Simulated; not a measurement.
# Zr3Ga2: one candidate structure, part 2 of 2

Where does Zr3Ga2 go from the start given, A-type sesquioxide type (P-3m1, No. 164)?

DFT PBE, scalar-relativistic, plane waves, PAW. Earlier steps stand in the parts before.

## Step 4: Relaxing cell and atoms

Contents of input.yaml:

```yaml
crystal:
  lattice:
    - [4.6398942901, 0.0, 0.0]
    - [-2.3199471451, 4.0182663261, 0.0]
    - [0.0, 0.0, 5.743050782]
  atoms:
    - { symbol: Zr, position: [0.0, 0.0, 0.0] }
    - { symbol: Zr, position: [0.3333333333, 0.6666666667, 0.6632629912] }
    - { symbol: Zr, position: [0.6666666667, 0.3333333333, 0.3367370088] }
    - { symbol: Ga, position: [0.3333333333, 0.6666666667, 0.1818611241] }
    - { symbol: Ga, position: [0.6666666667, 0.3333333333, 0.8181388759] }
basis:
  ecutwfc: 420
kpoints:
  mp_grid: { grid: [12, 12, 8] }
hamiltonian:
  xc: pbe
scf:
  occupations: { method: gaussian, width: 0.1 }
output:
  forces: true
  stress: true
  eigenvalues: true
relax:
  adjacent_minimum: "off"
  f_tol: 0.01
  max_steps: 80
  cell: { stress_tol: 0.05 }
```

Launch:

```
> dft run input.yaml --threads 1 --pin off --max-ram 2560MiB --backend cpu --events-out ev --progress --plain --runs-dir out
```

The program printed:

```text
Warning: RAYON_NUM_THREADS=1 ignored (pool sized by the plan → 1); use --threads N
Engine: dft, x86_64-unknown-linux-gnu
Pseudopotentials: kind: paw
Pseudopotential: Zr, paw, valence charge 12, recommended cutoff 420 eV (normal), Zr.paw
Pseudopotential: Ga, paw, valence charge 13, recommended cutoff 420 eV (normal), Ga.paw
Functional definition: PBE
  parameter kappa = 0.804
  parameter beta = 0.06672455060314922
  exchange = pbe_x(kappa = kappa, mu = beta*pi^2/3)
  correlation = pbe_c(beta = beta)
Crystal: 5 atoms, lattice volume = 107.075 Å³
Basis set: ecut = 420 eV, 2149 PW (Γ), exchange–correlation on 64×64×80 points (8 copies of the dense FFT grid, shifted against one another)
Bands: 38, of which v1, the nominal top of the filled ones, is band 31 counted from 1 (30 counted from 0)
Symmetry: 12 space group operations
Space group: P-3m1 (ITA 164), of the structure as read, at distance tolerance 4.7e-5 Å
k-points: 131 of 1152
Non-local potential: Zr, projectors of the file, l = 0: 3, l = 1: 2, l = 2: 2, l = 3: 2
Non-local potential: Ga, projectors of the file, l = 0: 2, l = 1: 2, l = 2: 3, l = 3: 1
PAW form: soft (Blöchl's): semilocal exchange-correlation on the pseudo side does not see the compensation charge
PAW one-centre angular grid: Zr, 590 points (default); XC on 64 Gauss nodes
PAW one-centre angular grid: Ga, 590 points (default); XC on 64 Gauss nodes
Initial density: superposition of atomic densities (neutral atoms: chi_scale 0, normalization atom), corrected by the library's trained network
Initial wavefunctions: pseudopotential atomic-orbital guess
Functional: x = pbe(κ = 0.804, μ = 0.2195149727645171), c = pbe(β = 0.06672455060314922)
SCF iter   1: F=—  HF=-20118.927911 eV  |F-HF|=—  |Δ(HF+E_count)|=         —  Δρ=3.47e-3  dr2=4.29e-2  ethr=1.77e-3  ⟨swp⟩=5.1  Hψ=19965  notcnv=0
preconditioner: auto → Kerker (q_TF=auto, 2.491 Å⁻¹)  [metal: Δε(μ)=0.016 eV  Ē_g=10.281 eV  σ=0.100 eV  W_gap=0.09  n_scr=22 (ndim 8)  ℏωp=22.1 eV  f_vac=0.000  D(μ)=2.42/eV (n_scr^D=20)]
SCF iter   2: F=—  HF=-20118.923994 eV  |F-HF|=—  |Δ(HF+E_count)|=   3.92e-3  Δρ=1.99e-3  dr2=1.05e-2  ethr=6.91e-5  ⟨swp⟩=1.0  Hψ=6026  notcnv=0
SCF iter   3: F=—  HF=-20118.922713 eV  |F-HF|=—  |Δ(HF+E_count)|=   1.28e-3  Δρ=8.13e-4  dr2=2.79e-3  ethr=1.69e-5  ⟨swp⟩=2.0  Hψ=5660  notcnv=0
SCF iter   4: F=—  HF=-20118.922310 eV  |F-HF|=—  |Δ(HF+E_count)|=   4.03e-4  Δρ=3.22e-4  dr2=2.14e-4  ethr=4.50e-6  ⟨swp⟩=2.7  Hψ=7246  notcnv=0
SCF iter   5: F=—  HF=-20118.922264 eV  |F-HF|=—  |Δ(HF+E_count)|=   4.57e-5  Δρ=2.08e-4  dr2=7.04e-5  ethr=3.46e-7  ⟨swp⟩=2.0  Hψ=7140  notcnv=0
SCF iter   6: F=—  HF=-20118.922228 eV  |F-HF|=—  |Δ(HF+E_count)|=   3.62e-5  Δρ=7.23e-5  dr2=8.65e-6  ethr=1.14e-7  ⟨swp⟩=2.0  Hψ=7244  notcnv=0
SCF iter   7: F=—  HF=-20118.922230 eV  |F-HF|=—  |Δ(HF+E_count)|=   1.38e-6  Δρ=1.73e-5  dr2=3.72e-7  ethr=1.40e-8  ⟨swp⟩=2.0  Hψ=5727  notcnv=0
SCF iter   8: F=-20118.922230 eV  HF=-20118.922230 eV  |F-HF|=2.98e-9  |Δ(HF+E_count)|=   2.60e-7  Δρ=4.52e-6  dr2=2.96e-8  ethr=1.61e-10  ⟨swp⟩=8.1  Hψ=17189  notcnv=0
SCF 1 converged in 8 iterations: F = -20118.922230 eV  dr2 = 2.96e-8
relax step   1: F+E_penalty+E_count = -20118.92222992 eV  Δ(F+E_penalty+E_count) = +0.000e0 eV  max|allowed force component| = 2.417e-2 eV/Å  Δτ_max = 0.0000 Å  P = +0.082 GPa  Ω = 107.075 Å³  (8 SCF iters, dr2 threshold 1.00e-7 eV, accepted)
Crystal: 5 atoms, lattice volume = 107.302 Å³
Initial density: handed on by an earlier stage of this run
Initial wavefunctions: those handed on with the density
iter 1 solved again at ethr=3.87e-6 eV; its pass at ethr=3.10e-3 eV (dr2=2.40e-3 eV) is discarded
SCF iter   1: F=—  HF=-20118.922293 eV  |F-HF|=—  |Δ(HF+E_count)|=         —  Δρ=7.39e-4  dr2=2.41e-3  ethr=3.87e-6  ⟨swp⟩=1.1  Hψ=18338  notcnv=0
preconditioner: auto → Kerker (q_TF=auto, 2.490 Å⁻¹)  [metal: Δε(μ)=0.012 eV  Ē_g=10.278 eV  σ=0.100 eV  W_gap=0.07  n_scr=22 (ndim 8)  ℏωp=22.1 eV  f_vac=0.000  D(μ)=2.38/eV (n_scr^D=20)]
SCF iter   2: F=—  HF=-20118.922060 eV  |F-HF|=—  |Δ(HF+E_count)|=   2.33e-4  Δρ=2.59e-4  dr2=2.03e-4  ethr=3.87e-6  ⟨swp⟩=2.0  Hψ=5360  notcnv=0
SCF iter   3: F=—  HF=-20118.922032 eV  |F-HF|=—  |Δ(HF+E_count)|=   2.76e-5  Δρ=1.30e-4  dr2=6.22e-5  ethr=3.27e-7  ⟨swp⟩=1.0  Hψ=4982  notcnv=0
SCF iter   4: F=—  HF=-20118.922015 eV  |F-HF|=—  |Δ(HF+E_count)|=   1.77e-5  Δρ=3.68e-5  dr2=2.37e-6  ethr=1.00e-7  ⟨swp⟩=2.0  Hψ=6126  notcnv=0
SCF iter   5: F=—  HF=-20118.922017 eV  |F-HF|=—  |Δ(HF+E_count)|=   2.80e-6  Δρ=2.22e-5  dr2=5.55e-7  ethr=3.83e-9  ⟨swp⟩=2.0  Hψ=7442  notcnv=0
SCF iter   6: F=—  HF=-20118.922017 eV  |F-HF|=—  |Δ(HF+E_count)|=   5.25e-7  Δρ=6.46e-6  dr2=9.86e-8  ethr=8.94e-10  ⟨swp⟩=2.0  Hψ=7411  notcnv=0
SCF iter   7: F=-20118.922017 eV  HF=-20118.922017 eV  |F-HF|=1.35e-9  |Δ(HF+E_count)|=   1.02e-8  Δρ=2.24e-6  dr2=9.21e-9  ethr=6.57e-11  ⟨swp⟩=4.1  Hψ=14929  notcnv=0
SCF 2 converged in 7 iterations: F = -20118.922017 eV  dr2 = 9.21e-9
relax step   2: F+E_penalty+E_count = -20118.92201691 eV  Δ(F+E_penalty+E_count) = +2.130e-4 eV  max|allowed force component| = 4.881e-2 eV/Å  Δτ_max = 0.0064 Å  P = -0.140 GPa  Ω = 107.302 Å³  energy of the carried Pulay correction = -4.080e-5 eV  (7 SCF iters, dr2 threshold 4.07e-8 eV, rejected (line search))
Crystal: 5 atoms, lattice volume = 107.157 Å³
iter 1 solved again at ethr=1.55e-6 eV; its pass at ethr=3.10e-3 eV (dr2=9.64e-4 eV) is discarded
SCF iter   1: F=—  HF=-20118.922442 eV  |F-HF|=—  |Δ(HF+E_count)|=         —  Δρ=4.63e-4  dr2=9.69e-4  ethr=1.55e-6  ⟨swp⟩=1.0  Hψ=18269  notcnv=0
preconditioner: auto → Kerker (q_TF=auto, 2.490 Å⁻¹)  [metal: Δε(μ)=0.006 eV  Ē_g=10.278 eV  σ=0.100 eV  W_gap=0.04  n_scr=22 (ndim 8)  ℏωp=22.1 eV  f_vac=0.000  D(μ)=2.35/eV (n_scr^D=20)]
SCF iter   2: F=—  HF=-20118.922347 eV  |F-HF|=—  |Δ(HF+E_count)|=   9.53e-5  Δρ=1.58e-4  dr2=7.83e-5  ethr=1.55e-6  ⟨swp⟩=2.0  Hψ=5367  notcnv=0
SCF iter   3: F=—  HF=-20118.922333 eV  |F-HF|=—  |Δ(HF+E_count)|=   1.46e-5  Δρ=7.97e-5  dr2=2.38e-5  ethr=1.26e-7  ⟨swp⟩=1.0  Hψ=4984  notcnv=0
SCF iter   4: F=—  HF=-20118.922325 eV  |F-HF|=—  |Δ(HF+E_count)|=   7.41e-6  Δρ=2.20e-5  dr2=8.44e-7  ethr=3.84e-8  ⟨swp⟩=2.0  Hψ=6122  notcnv=0
SCF iter   5: F=—  HF=-20118.922326 eV  |F-HF|=—  |Δ(HF+E_count)|=   7.56e-7  Δρ=1.28e-5  dr2=1.89e-7  ethr=1.36e-9  ⟨swp⟩=2.0  Hψ=7441  notcnv=0
SCF iter   6: F=—  HF=-20118.922326 eV  |F-HF|=—  |Δ(HF+E_count)|=   1.77e-7  Δρ=3.81e-6  dr2=3.50e-8  ethr=3.05e-10  ⟨swp⟩=2.0  Hψ=7420  notcnv=0
SCF iter   7: F=—  HF=-20118.922326 eV  |F-HF|=—  |Δ(HF+E_count)|=   4.45e-9  Δρ=1.35e-6  dr2=3.40e-9  ethr=5.64e-11  ⟨swp⟩=2.1  Hψ=6125  notcnv=0
SCF iter   8: F=—  HF=-20118.922326 eV  |F-HF|=—  |Δ(HF+E_count)|=  2.04e-10  Δρ=3.90e-7  dr2=2.83e-10  ethr=5.48e-12  ⟨swp⟩=2.0  Hψ=5883  notcnv=0
SCF iter   9: F=-20118.922326 eV  HF=-20118.922326 eV  |F-HF|=0.00e0  |Δ(HF+E_count)|=  5.46e-11  Δρ=1.07e-7  dr2=1.42e-11  ethr=1.00e-12  ⟨swp⟩=4.0  Hψ=14890  notcnv=0
SCF 3 converged in 9 iterations: F = -20118.922326 eV  dr2 = 1.42e-11
relax step   3: F+E_penalty+E_count = -20118.92232583 eV  Δ(F+E_penalty+E_count) = -9.591e-5 eV  max|allowed force component| = 1.778e-3 eV/Å  Δτ_max = 0.0025 Å  P = +0.000 GPa  Ω = 107.157 Å³  energy of the carried Pulay correction = -1.471e-5 eV  (9 SCF iters, accepted)
Initial wavefunctions: pseudopotential atomic-orbital guess (no wavefunctions were taken with the density)
iter 1 solved again at ethr=1.05e-8 eV; its pass at ethr=3.10e-3 eV (dr2=6.52e-6 eV) is discarded
SCF iter   1: F=—  HF=-20118.922303 eV  |F-HF|=—  |Δ(HF+E_count)|=         —  Δρ=8.74e-5  dr2=1.68e-7  ethr=1.05e-8  ⟨swp⟩=3.4  Hψ=34135  notcnv=0
preconditioner: auto → Kerker (q_TF=auto, 2.490 Å⁻¹)  [metal: Δε(μ)=0.010 eV  Ē_g=10.280 eV  σ=0.100 eV  W_gap=0.05  n_scr=22 (ndim 8)  ℏωp=22.1 eV  f_vac=0.000  D(μ)=2.36/eV (n_scr^D=20)]
SCF iter   2: F=—  HF=-20118.922329 eV  |F-HF|=—  |Δ(HF+E_count)|=   2.62e-5  Δρ=4.43e-5  dr2=4.34e-8  ethr=2.72e-10  ⟨swp⟩=1.3  Hψ=5081  notcnv=0
SCF iter   3: F=—  HF=-20118.922340 eV  |F-HF|=—  |Δ(HF+E_count)|=   1.02e-5  Δρ=4.95e-7  dr2=1.16e-10  ethr=7.00e-11  ⟨swp⟩=1.0  Hψ=4978  notcnv=0
SCF iter   4: F=-20118.922340 eV  HF=-20118.922340 eV  |F-HF|=3.64e-12  |Δ(HF+E_count)|=  8.73e-11  Δρ=1.04e-7  dr2=7.80e-12  ethr=1.00e-12  ⟨swp⟩=5.8  Hψ=20195  notcnv=0
SCF 4 converged in 4 iterations: F = -20118.922340 eV  dr2 = 7.80e-12
relax step   4: F+E_penalty+E_count = -20118.92233954 eV  Δ(F+E_penalty+E_count) = -1.372e-5 eV  max|allowed force component| = 1.776e-3 eV/Å  Δτ_max = 0.0000 Å  P = +0.000 GPa  Ω = 107.157 Å³  stress off target by 2.93e-2 GPa  SCF on the basis re-selected at this cell (its energy is not comparable with the rows above)  (4 SCF iters)
basis re-selected at this cell: Δ(F+E_penalty+E_count) = -1.372e-5 eV, ΔP = +0.000 GPa vs the last step (what re-selecting the basis moved, of the pressure what is left beyond the Pulay correction that the steps carried, after the strain that the cell walked since its last selection, with what the two solves' SCF thresholds leave and, on support functions, any second-order correction that the steps lacked; it is no measure of the basis error at this ecutwfc). This SCF's stress stands 2.93e-2 GPa from its target on what of the cell is left free (relax.cell.stress_tol is 5.00e-2 GPa) and its largest allowed force component is 1.78e-3 eV/Å (relax.f_tol is 1.00e-2 eV/Å): within both
SCF converged after 4 iterations
Free energy (F): -20118.922340 eV
Harris-Foulkes:  -20118.922340 eV  (|F-HF|=3.64e-12)
Internal energy: -20118.910516 eV  (E = F + TS)
E sigma→0 (E₀):  -20118.916428 eV
Entropy (-TS):   -0.011824 eV (-2.365 meV/atom)
Fermi energy:    12.243262 eV
--- Per-component energies (eV) ---
  E_band       = -349.892957
  E_kinetic    = 1230.354690
  E_local      = -5896.166217  (includes V_loc(G=0)·N_el)
  E_nonlocal   = 1083.245870
  E_hartree    = 2487.041487
  E_xc         = -624.907753
  E_vxc        = -690.963865  (∫ρ·V_xc dr)
  E_paw        = -12832.153621  (= ΣΔE_a)
  E_vpaw       = -1050.446125  (= ΣTr[D̂ρ^β])
  E_aug_tail   = -0.000165  (compensation charges beyond the density's cutoff)
  E_ewald      = -5566.324807
  E_smearing   = -0.011824  (= −TS)
  E_closure    = 0.000000  (closes the sum)
  Σ components = -20118.922340   (vs F -20118.922340, Δ=0.00e0)
--- Forces (eV/Å), atoms counted from 1 ---
  atom   1  Zr     0.00000000     0.00000000     0.00000000
  atom   2  Zr    -0.00000000    -0.00000000     0.00124497
  atom   3  Zr     0.00000000     0.00000000    -0.00124497
  atom   4  Ga    -0.00000000    -0.00000000    -0.00177574
  atom   5  Ga     0.00000000     0.00000000     0.00177574
  max |Σ_I F_I| component: 2.78e-17 eV/Å
--- Stress (GPa, compression-positive) ---
       -0.014370      -0.000000      -0.000000
       -0.000000      -0.014370       0.000000
       -0.000000       0.000000       0.029266
  P = ⅓ Tr σ = 0.0002 GPa (0.002 kbar)
--- Band table (eV; the first three rows and the last of 131) ---
  k-point 0: bands = ["-36.6567", "-36.5873", "-36.5689", "-14.7594", "-14.7527", "-14.7394", "-14.7394", "-14.7237", "-14.7237", "-14.5025", "-14.4914", "-14.4914", "-1.9831", "-1.9542", "-1.9542", "-1.9453", "-1.9453", "-1.9436", "-1.9259", "-1.9259", "-1.8648", "-1.8648", "3.7960", "6.8073", "9.3593", "9.9167", "9.9167", "11.0275", "11.0275", "11.1350", "11.1350", "14.0928", "14.1450", "14.3551", "14.3551", "14.4579", "14.4579", "14.9311"]
  k-point 1: bands = ["-36.6550", "-36.5935", "-36.5644", "-14.7835", "-14.7627", "-14.7627", "-14.7227", "-14.6949", "-14.6949", "-14.5099", "-14.4969", "-14.4969", "-1.9788", "-1.9537", "-1.9537", "-1.9444", "-1.9444", "-1.9417", "-1.9261", "-1.9261", "-1.8651", "-1.8651", "3.8695", "6.7434", "9.3165", "9.8062", "9.8062", "11.0065", "11.0065", "11.3411", "11.3411", "13.4802", "13.8486", "13.8486", "14.3660", "15.0974", "15.0974", "15.1085"]
  k-point 2: bands = ["-36.6500", "-36.6049", "-36.5579", "-14.8038", "-14.7852", "-14.7852", "-14.6850", "-14.6568", "-14.6568", "-14.5310", "-14.5127", "-14.5127", "-1.9677", "-1.9524", "-1.9524", "-1.9425", "-1.9425", "-1.9377", "-1.9267", "-1.9267", "-1.8659", "-1.8659", "4.0730", "6.5380", "9.2649", "9.6031", "9.6031", "11.0641", "11.0641", "11.6458", "11.6458", "12.9723", "13.5324", "13.5324", "13.7987", "15.2246", "15.2246", "15.2848"]
  k-point 130: bands = ["-36.6187", "-36.5961", "-36.5961", "-14.9051", "-14.9051", "-14.8704", "-14.5754", "-14.5754", "-14.5521", "-14.5395", "-14.5395", "-14.5311", "-1.9667", "-1.9490", "-1.9490", "-1.9433", "-1.9433", "-1.9358", "-1.9324", "-1.9028", "-1.9028", "-1.8681", "6.2415", "6.2415", "9.1455", "9.1690", "9.1690", "11.1974", "11.5391", "11.5391", "12.3628", "12.3628", "12.3887", "12.9174", "13.5159", "14.3998", "14.3998", "14.6802"]
--- Relaxed structure (3 steps of the walk, 2 accepted, 1 SCFs on fresh bases) ---
  F+E_penalty+E_count = -20118.92233954 eV   max|allowed force component| = 1.776e-3 eV/Å   (the final SCF, on the basis selected at the relaxed cell)
  cell:  # Å, volume = 107.1570 Å³
    - [4.639514508635624, 2.8865280192367364e-11, 2.900902455330646e-19]
    - [-2.3197572543428095, 4.017937425690494, -1.4504512276653075e-19]
    - [3.590605533867727e-19, 2.234857722263296e-30, 5.74837205320014]
  atoms:
    - { symbol: Zr, position: [-1.3172805198561517e-34, -8.946816705866597e-35, 5.795634610449096e-70] }
    - { symbol: Zr, position: [0.3333333333333332, 0.6666666666666666, 0.6628194956380793] }
    - { symbol: Zr, position: [0.6666666666666665, 0.33333333333333326, 0.33718050436192065] }
    - { symbol: Ga, position: [0.3333333333333332, 0.6666666666666666, 0.18195668341726146] }
    - { symbol: Ga, position: [0.6666666666666665, 0.33333333333333326, 0.8180433165827383] }
```

Run time: 1.7 min. Hardware: 1 thread of Intel Xeon Platinum 8375C at 2.90GHz (Ice Lake), shared host; peak memory 0.72 GiB.

Step by step:

```
step  E - E(step 1) (eV/cell)  largest force component (eV/Å)  pressure (GPa)  volume (Å³)
   1                   0.0000                          0.0242            0.08       107.08
   2                   0.0002                          0.0488           -0.14       107.30
   3                  -0.0001                          0.0018            0.00       107.16
   4                  -0.0001                          0.0018            0.00       107.16
```

Step 1 is the start. Step 4 repeats the geometry before it on a plane-wave basis chosen anew for that cell, so its energy need not be comparable with the rows above. Step 2 was tried and not accepted.

|  | before | after | change |
| --- | --- | --- | --- |
| a (Å) | 4.640 | 4.640 | 0.0 % |
| b (Å) | 4.640 | 4.640 | 0.0 % |
| c (Å) | 5.743 | 5.748 | +0.1 % |
| volume (Å³/atom) | 21.42 | 21.43 | +0.1 % |
| shortest distance (Å) | 2.765 | 2.764 | 0.0 % |
| space group (0.01 Å) | P-3m1 | P-3m1 | same |

Forces and stress were held to the start's 12 operations: a distortion of lower symmetry was not tested.

## Step 5: Results

What follows sums up all 2 parts. Changes of volume or cell count from the first structure of part 1.

Formation energies count from the elements, computed with the same settings in runs not shown here.

| quantity | value |
| --- | --- |
| cell | a = 4.640 Å, b = 4.640 Å, c = 5.748 Å, α = 90.00°, β = 90.00°, γ = 120.00° |
| space group | P-3m1 (No. 164) |
| volume | 21.43 Å³/atom |
| gap on the mesh | none (metal) |
| formation energy from the elements | -0.274 eV/atom |

What this shows: The space group stayed P-3m1, and from the first guess the volume went from 19.74 to 21.43 Å³/atom. With -0.27 eV/atom it lies under the elements, which doesn't yet make it stable against other compounds of them.
